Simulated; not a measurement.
# SrCu2Ge2: the cost of one run

Method: DFT PBE, scalar-relativistic, plane waves, PAW.

2 further runs of the same task are left out: 2 that didn't finish.

## 1. The starting structure

It takes space group I4/mmm (No. 139, tetragonal). Conventional cell: a = 4.243 Å, b = 4.243 Å, c = 10.233 Å, α = 90.00°, β = 90.00°, γ = 90.00°. Sr (site symmetry 4/mmm) is surrounded by 8 Ge at 3.27 Å and 8 Cu at 3.32 Å. Around Cu (site symmetry -4m2) lie 4 Ge at 2.47 Å. Ge (site symmetry 4mm) is surrounded by 4 Cu at 2.47 Å and 1 Ge at 2.60 Å.

Coordinates:

```cif
data_structure
_symmetry_space_group_name_H-M 'I4/mmm'
_symmetry_Int_Tables_number 139
_cell_length_a 4.2425
_cell_length_b 4.2425
_cell_length_c 10.2334
_cell_angle_alpha 90.000
_cell_angle_beta 90.000
_cell_angle_gamma 90.000
_cell_volume 184.19
loop_
_atom_site_label
_atom_site_type_symbol
_atom_site_symmetry_multiplicity
_atom_site_Wyckoff_symbol
_atom_site_fract_x
_atom_site_fract_y
_atom_site_fract_z
_atom_site_occupancy
Sr1 Sr 2 a 0.00000 0.00000 0.00000 1
Cu1 Cu 4 d 0.50000 0.00000 0.25000 1
Ge1 Ge 4 e 0.50000 0.50000 0.12698 1
```

The structure comes from the Materials Project (structure only).

(A quick probe on a coarse mesh, which set the mesh and smearing, is not shown.)

## 3. The relaxation

File input.yaml:

```yaml
crystal:
  lattice:
    - [-2.121256355, 2.121256355, 5.1166793676]
    - [2.121256355, -2.121256355, 5.1166793676]
    - [2.121256355, 2.121256355, -5.1166793676]
  atoms:
    - { symbol: Sr, position: [0.0, 0.0, 0.0] }
    - { symbol: Cu, position: [0.25, 0.75, 0.5] }
    - { symbol: Cu, position: [0.75, 0.25, 0.5] }
    - { symbol: Ge, position: [0.6269779, 0.6269779, 0.0] }
    - { symbol: Ge, position: [0.3730221, 0.3730221, 0.0] }
basis:
  ecutwfc: 420
kpoints:
  mp_grid: { grid: [12, 12, 12] }
hamiltonian:
  xc: pbe
scf:
  occupations: { method: gaussian, width: 0.1 }
output:
  forces: true
  stress: true
  eigenvalues: true
  write_density: true
  write_potential: true
  elf: true
  volumetric_format: npy
relax:
  adjacent_minimum: "off"
  f_tol: 0.005
  max_steps: 80
  cell: { stress_tol: 0.05 }
```

Run with:

```
$ dft run input.yaml --threads 1 --pin off --max-ram 2560MiB --backend cpu --events-out ev --progress --plain --runs-dir out
```

**Question.** How long does this run take on 1 thread of AMD EPYC 7R43 (Zen 3), shared host, and how much memory does it need?

About 4.6 min, with a peak of 0.83 GiB.
